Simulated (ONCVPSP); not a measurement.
# O: generating and testing an ONCV potential

Task: generate the file, and judge it by its errors in other configurations, its logarithmic derivatives, its ghosts and its cutoff.

Method: ONCVPSP 4.0.1.1 (patched build), PBEsol, scalar-relativistic.

## 1. The design

Typed settings, in words:

| Property | Result |
| --- | --- |
| element | oxygen (O, Z = 8) |
| type | optimised norm-conserving Vanderbilt (ONCV) |
| frozen core | [He] |
| valence charge | 6 |
| reference configuration | 2s2 2p4 |
| partial waves | 2s: rc 0.60 bohr, ncon 5, nbas 8, qcut 12 1/bohr, 2 projectors, debl 3.8 Ha; 2p: rc 1.85 bohr, ncon 5, nbas 9, qcut 7.8 1/bohr, 2 projectors, debl 0.9 Ha; d scattering state at 0.02 Ha: rc 1.55 bohr, ncon 4, nbas 7, qcut 6.3 1/bohr, 2 projectors, debl 2.3 Ha |
| local potential | polynomial inside 0.45 bohr (lpopt 5, dvloc0 0 Ha) |
| core correction | not asked for |

The nodes and maxima of the atom's own shells, from an earlier all-electron run, set the scale for the radii.

All-electron outer shells of the reference configuration (PBEsol, scalar-relativistic, ld1.x):

```json
{"shell": "1s", "level (eV)": "-512.77", "outermost node (bohr)": "–", "outermost maximum (bohr)": "0.13"}
{"shell": "2s", "level (eV)": "-23.81", "outermost node (bohr)": "0.28", "outermost maximum (bohr)": "0.87"}
{"shell": "2p", "level (eV)": "-8.97", "outermost node (bohr)": "–", "outermost maximum (bohr)": "0.82"}
```

## 2. The generation run

The input, O.dat:

```
# ATOM AND REFERENCE CONFIGURATION
# atsym  z   nc   nv     iexc    psfile
  O 8.00    1    2  -116133      upf
#
#   n    l    f
    1    0    2.00
    2    0    2.00
    2    1    4.00
#
# PSEUDOPOTENTIAL AND OPTIMIZATION
# lmax
    2
#
#   l,   rc,      ep,       ncon, nbas, qcut
    0    0.60    0.00    5    8   12.00
    1    1.85    0.00    5    9    7.80
    2    1.55    0.02    4    7    6.30
#
# LOCAL POTENTIAL
# lloc, lpopt,  rc(5),   dvloc0
    4    5    0.45    0.00
#
# VANDERBILT-KLEINMAN-BYLANDER PROJECTORs
# l, nproj, debl
    0    2    3.80
    1    2    0.90
    2    2    2.30
#
# MODEL CORE CHARGE
# icmod, fcfact, rcfact
    0    0.00    0.00
#
# LOG DERIVATIVE ANALYSIS
# epsh1, epsh2, depsh
   -2.00    5.00    0.02
#
# OUTPUT GRID
# rlmax, drl
    6.00    0.01
#
# TEST CONFIGURATIONS
# ncnf
    4
# nvcnf
#   n    l    f
    2
    2    0    2.00
    2    1    3.00
#
    2
    2    0    2.00
    2    1    2.00
#
    2
    2    0    2.00
    2    1    1.00
#
    2
    2    0    2.00
    2    1    0.00
#
```

The run is started by

```
$ oncvpsp.x < O.dat > O.out
```

The output, O.out (without the consistency checks and plot data):

```text
ONCVPSP  (Optimized Norm-Conservinng Vanderbilt PSeudopotential)
scalar-relativistic version 4.0.1.1, modified

#   n    l    f        energy (Ha)
    1    0    2.00    -1.8844056E+01
    2    0    2.00    -8.7494968E-01
    2    1    4.00    -3.2979645E-01

Reference configufation results
  iterations    23
  all-electron total energy (Ha)   -7.47488464D+01

Begin loop to  construct optimized pseudo wave functions
and semi-local pseudopoentials for all angular momenta

   Wellstate for l =  0  n =  4
     eigenvalue =   2.9251
     asymptotic potential =   3.4251
     half-point radius =  2.6443

Calculating optimized projector #   1

 for l=   0

    Fraction of norm inside rc  0.113196
    Optimizing pswf for qcut=  12.02 a_B^-1,  ecut=  72.18 Ha
    Residual kinetic energy error=  1.83D-02 Ha

    Energy error per electron        Cutoff
         Ha          eV             Ha
         0.01000     0.27211      150.53
         0.00100     0.02721      407.93
         0.00010     0.00272      477.45
         0.00001     0.00027      531.61

Calculating optimized projector #   2

 for l=   0

    Fraction of norm inside rc  0.029109
    Optimizing pswf for qcut=  12.02 a_B^-1,  ecut=  72.18 Ha
    Residual kinetic energy error=  1.60D-03 Ha

    Energy error per electron        Cutoff
         Ha          eV             Ha
         0.01000     0.27211       28.05
         0.00100     0.02721      246.60
         0.00010     0.00272      579.29
         0.00001     0.00027      661.75

   Wellstate for l =  1  n =  3
     eigenvalue =   0.5702
     asymptotic potential =   1.0702
     half-point radius =  3.6771

Calculating optimized projector #   1

 for l=   1

    Fraction of norm inside rc  0.825454
    Optimizing pswf for qcut=   7.80 a_B^-1,  ecut=  30.46 Ha
    Residual kinetic energy error=  4.98D-06 Ha

    Energy error per electron        Cutoff
         Ha          eV             Ha
         0.01000     0.27211       17.73
         0.00100     0.02721       22.44
         0.00010     0.00272       26.11
         0.00001     0.00027       30.06

Calculating optimized projector #   2

 for l=   1

    Fraction of norm inside rc  0.157539
    Optimizing pswf for qcut=   7.80 a_B^-1,  ecut=  30.46 Ha
    Residual kinetic energy error=  1.08D-05 Ha

    Energy error per electron        Cutoff
         Ha          eV             Ha
         0.01000     0.27211       17.09
         0.00100     0.02721       22.59
         0.00010     0.00272       26.83
         0.00001     0.00027       31.16

   Wellstate for l =  2  n =  3
     eigenvalue =   0.0200
     asymptotic potential =   0.5200
     half-point radius = 87.8456

   Wellstate for l =  2  n =  4
     eigenvalue =   2.3200
     asymptotic potential =   2.8200
     half-point radius =  3.1330

Calculating optimized projector #   1

 for l=   2

    Fraction of norm inside rc  0.000001
    Optimizing pswf for qcut=   6.29 a_B^-1,  ecut=  19.77 Ha
    Residual kinetic energy error=  3.08D-04 Ha

    Energy error per electron        Cutoff
         Ha          eV             Ha
         0.01000     0.27211        0.00
         0.00100     0.02721        0.07

Calculating optimized projector #   2

 for l=   2

    Fraction of norm inside rc  0.232059
    Optimizing pswf for qcut=   6.29 a_B^-1,  ecut=  19.77 Ha
    Residual kinetic energy error=  9.05D-04 Ha

    Energy error per electron        Cutoff
         Ha          eV             Ha
         0.01000     0.27211       12.81
         0.00100     0.02721       19.52
         0.00010     0.00272       39.29
         0.00001     0.00027       82.02

Construct Vanderbilt / Kleinmman-Bylander projectors

B matrix Hermiticity error, ll=   0
   1   2   -1.6428E-04

  Orthonormal projector coefficients -1.2238E+02  1.5582E+01

B matrix Hermiticity error, ll=   1
   1   2    3.9676E-05

  Orthonormal projector coefficients -8.5651E+00 -1.7172E+00

B matrix Hermiticity error, ll=   2
   1   2    9.8378E-08

  Orthonormal projector coefficients -2.1540E+01 -2.5387E+00

Pseudoatom total energy  -15.500707

Diagnostic tests using Vanderbilt-Kleinman-Bylander pseudopotentials
  1 or more projectors used as specified by nproj input data

   l    rcore       rmatch      e in        delta e   norm test  slope test

   0   0.6031116   0.6214234  -0.8749497   0.0000130   1.0000707   1.0000516
   0   0.6031116   0.6214234   2.9250503   0.0002084   1.0003156   1.0003156

   1   1.8570265   1.9134098  -0.3297964  -0.0000009   1.0000357   1.0000412
   1   1.8570265   1.9134098   0.5702036   0.0000024   1.0000840   1.0000840

   2   1.5519534   1.5990740   0.0200000   0.0000009   1.0000852   1.0000852
   2   1.5519534   1.5990740   2.3200000   0.0000520   0.9997140   0.9997140

 Testing for bound ghosts
   n   l    E NL Schr. Eq   E Basis Diag.   E Cutoff

       0                      -16.072391    713.12  WARNING - GHOST(-)
   1   0       -0.874937       -0.478563    713.12

   2   1       -0.329797       -0.329144    114.58

 Testing for highly-localized positive-energy ghosts
       l    <radius>/rc     E Basis Diag.   E Cutoff

       2        0.336478        1.313357    105.53  WARNING - GHOST(+)

Test configuration 0

   n   l     f        eae           eps        diff
   1   0  2.0000  -18.84405558
   2   0  2.0000   -0.87494968   -0.87493666    1.30D-05
   2   1  4.0000   -0.32979645   -0.32979738   -9.37D-07

    Total energies and differences
      AE_ref= -7.47488464D+01  AE_tst= -7.47488464D+01  dif=  0.00D+00
      PS_ref= -1.55007075D+01  PS_tst= -1.55007075D+01  dif=  7.46D-14
      PSP excitation error= -7.46D-14

Test configuration 1

   n   l     f        eae           eps        diff
   1   0  2.0000  -19.53636641
   2   0  2.0000   -1.45099116   -1.45017023    8.21D-04
   2   1  3.0000   -0.89529505   -0.88984429    5.45D-03

    Total energies and differences
      AE_ref= -7.47488464D+01  AE_tst= -7.41476423D+01  dif=  6.01D-01
      PS_ref= -1.55007075D+01  PS_tst= -1.49014624D+01  dif=  5.99D-01
      PSP excitation error=  1.96D-03

Test configuration 2

   n   l     f        eae           eps        diff
   1   0  2.0000  -20.42356599
   2   0  2.0000   -2.13629191   -2.12831249    7.98D-03
   2   1  2.0000   -1.58428943   -1.56085157    2.34D-02

    Total energies and differences
      AE_ref= -7.47488464D+01  AE_tst= -7.29173588D+01  dif=  1.83D+00
      PS_ref= -1.55007075D+01  PS_tst= -1.36842286D+01  dif=  1.82D+00
      PSP excitation error=  1.50D-02

Test configuration 3

   n   l     f        eae           eps        diff
   1   0  2.0000  -21.48996181
   2   0  2.0000   -2.91170515   -2.88543444    2.63D-02
   2   1  1.0000   -2.37983204   -2.31885898    6.10D-02

    Total energies and differences
      AE_ref= -7.47488464D+01  AE_tst= -7.09436692D+01  dif=  3.81D+00
      PS_ref= -1.55007075D+01  PS_tst= -1.17507947D+01  dif=  3.75D+00
      PSP excitation error=  5.53D-02

Test configuration 4

   n   l     f        eae           eps        diff
   1   0  2.0000  -22.72444257
   2   0  2.0000   -3.76251126   -3.70197414    6.05D-02

    Total energies and differences
      AE_ref= -7.47488464D+01  AE_tst= -6.81270259D+01  dif=  6.62D+00
      PS_ref= -1.55007075D+01  PS_tst= -9.02424845D+00  dif=  6.48D+00
      PSP excitation error=  1.45D-01
```

Run time: 4.6 s. Hardware: 1 thread of Neoverse-N1, shared host.

All-electron and pseudo partial waves u(r) = r·R(r), from the program's wave files:

```csv
r (bohr),2s AE,2s PS
0.093,-0.4188,0.1188
0.185,-0.2884,0.2192
0.278,0.0050,0.3324
0.370,0.3017,0.4187
0.463,0.5515,0.5627
0.555,0.7349,0.7349
0.648,0.8584,0.8584
0.740,0.9286,0.9286
0.833,0.9582,0.9581
0.925,0.9568,0.9568
1.018,0.9332,0.9332
1.110,0.8949,0.8949
1.203,0.8465,0.8464
1.295,0.7930,0.7930
1.388,0.7364,0.7364
1.480,0.6800,0.6799
1.573,0.6239,0.6239
1.665,0.5705,0.5705
1.758,0.5193,0.5192
1.850,0.4716,0.4716
1.943,0.4267,0.4267
2.035,0.3856,0.3856
2.128,0.3474,0.3474
2.220,0.3128,0.3128
2.313,0.2809,0.2809
2.405,0.2522,0.2522
```

## 3. The configuration tests of the same run

The tests as a table, with energies relative to 2s2 2p4.

```csv
valence configuration,charge,ΔE all-electron (eV),error AE − PS (meV)
2s2 2p3,+1,16.360,+53
2s2 2p2,+2,49.837,+408
2s2 2p1,+3,103.545,+1505
2s2 2p0,+4,180.179,+3946
```

## 4. Scattering by logarithmic derivatives

Taken from the files of the generation run. The phase is arctan(r·R′/R) of the radial function R, unwrapped, with energies in Ha. A pole is an energy at which the radial function vanishes at the test radius. The pseudo phase is shifted by a multiple of π to meet the all-electron one at the reference energy. Levels narrower than the energy grid can be missing from the poles. The last column is the largest difference on the grid between −0.5 and +0.5 Ha.

| channel | radius (bohr) | reference (Ha) | poles AE | poles PS | window around the reference with phases within 0.05 rad (Ha) | largest difference near zero (rad) |
| --- | --- | --- | --- | --- | --- | --- |
| s | 0.61 | -0.87 | none | none | the whole range | 0.000 |
| p | 1.88 | -0.33 | 0.02, 4.38 | 0.02, 3.92 | below 4.0 | 0.000 |
| d | 1.57 | 0.02 | 4.39 | 1.31, 4.44 | below 1.3 | 0.000 |

Phases (rad) along the scan:

```
E (Ha)    p AE    p PS    d AE    d PS
 -1.98   1.178   1.177   1.211   1.211
 -1.62   1.102   1.101   1.179   1.179
 -1.26   0.961   0.961   1.139   1.139
 -0.90   0.602   0.601   1.087   1.086
 -0.54  -0.557  -0.557   1.016   1.016
 -0.18  -1.389  -1.389   0.916   0.916
  0.18  -1.676  -1.676   0.766   0.766
  0.54  -1.875  -1.875   0.531   0.531
  0.90  -2.129  -2.130   0.164   0.162
  1.26  -2.627  -2.632  -0.306  -0.329
  1.62  -3.494  -3.512  -0.722  -3.862
  1.98  -4.075  -4.094  -1.002  -4.143
  2.34  -4.332  -4.349  -1.179  -4.321
  2.70  -4.465  -4.484  -1.297  -4.439
  3.06  -4.548  -4.571  -1.381  -4.522
  3.42  -4.606  -4.635  -1.446  -4.586
  3.78  -4.651  -4.691  -1.498  -4.637
  4.14  -4.689  -4.749  -1.542  -4.680
  4.50  -4.723  -4.824  -1.583  -4.718
  4.86  -4.757  -4.959  -1.623  -4.755
```

## 5. Plane-wave cutoff and ghosts

From the same output: the cutoffs (Ha) at which the residual kinetic energy of the hardest occupied pseudo-wave falls to 1 and 0.1 mHa per electron are 408 Ha and 477 Ha.

The program's own ghost test: GHOST(-) flagged for s at -437.4 eV; GHOST(+) flagged for d at 35.7 eV.

Cutoff (Ha) at which the first wave of each channel reaches a given error (Ha per electron):

| error | s | p | d |
| --- | --- | --- | --- |
| 1.0e-02 | 150.5 | 17.7 | 0.0 |
| 3.2e-03 | 347.3 | 20.2 | 0.0 |
| 1.0e-03 | 407.9 | 22.4 | 0.1 |
| 3.2e-04 | 446.3 | 24.5 | 16.7 |

## 6. Summary of results

| quantity | value |
| --- | --- |
| cutoffs for 1 and 0.1 mHa per electron, occupied waves | 408 Ha and 477 Ha |
| bound ghosts | s at -437.35 eV |
| GHOST(+) flags | d at 36 eV |
| largest test error (AE − PS) | +3946 meV, for 2s2 2p0 |
| largest phase difference near zero energy, channels read | 0.000 rad |

A bound ghost (s) makes it unfit for use: electrons can fall into a state that the atom doesn't have. The worst unpolarised test, 2s2 2p0, is off by 3946 meV on 180.2 eV; by total energies transferability rates as poor. That test lies far up in energy; among those under 40 eV, nearer to bonding, the largest error is 53 meV. By its cutoff, 408 Ha for the looser tolerance, it is very hard. At the looser tolerance the 2s wave is the slowest; 2p needs 22 Ha. Near zero energy the phases of the channels with partial waves agree within 0.001 rad. The program also flags highly localised states, GHOST(+) (d).
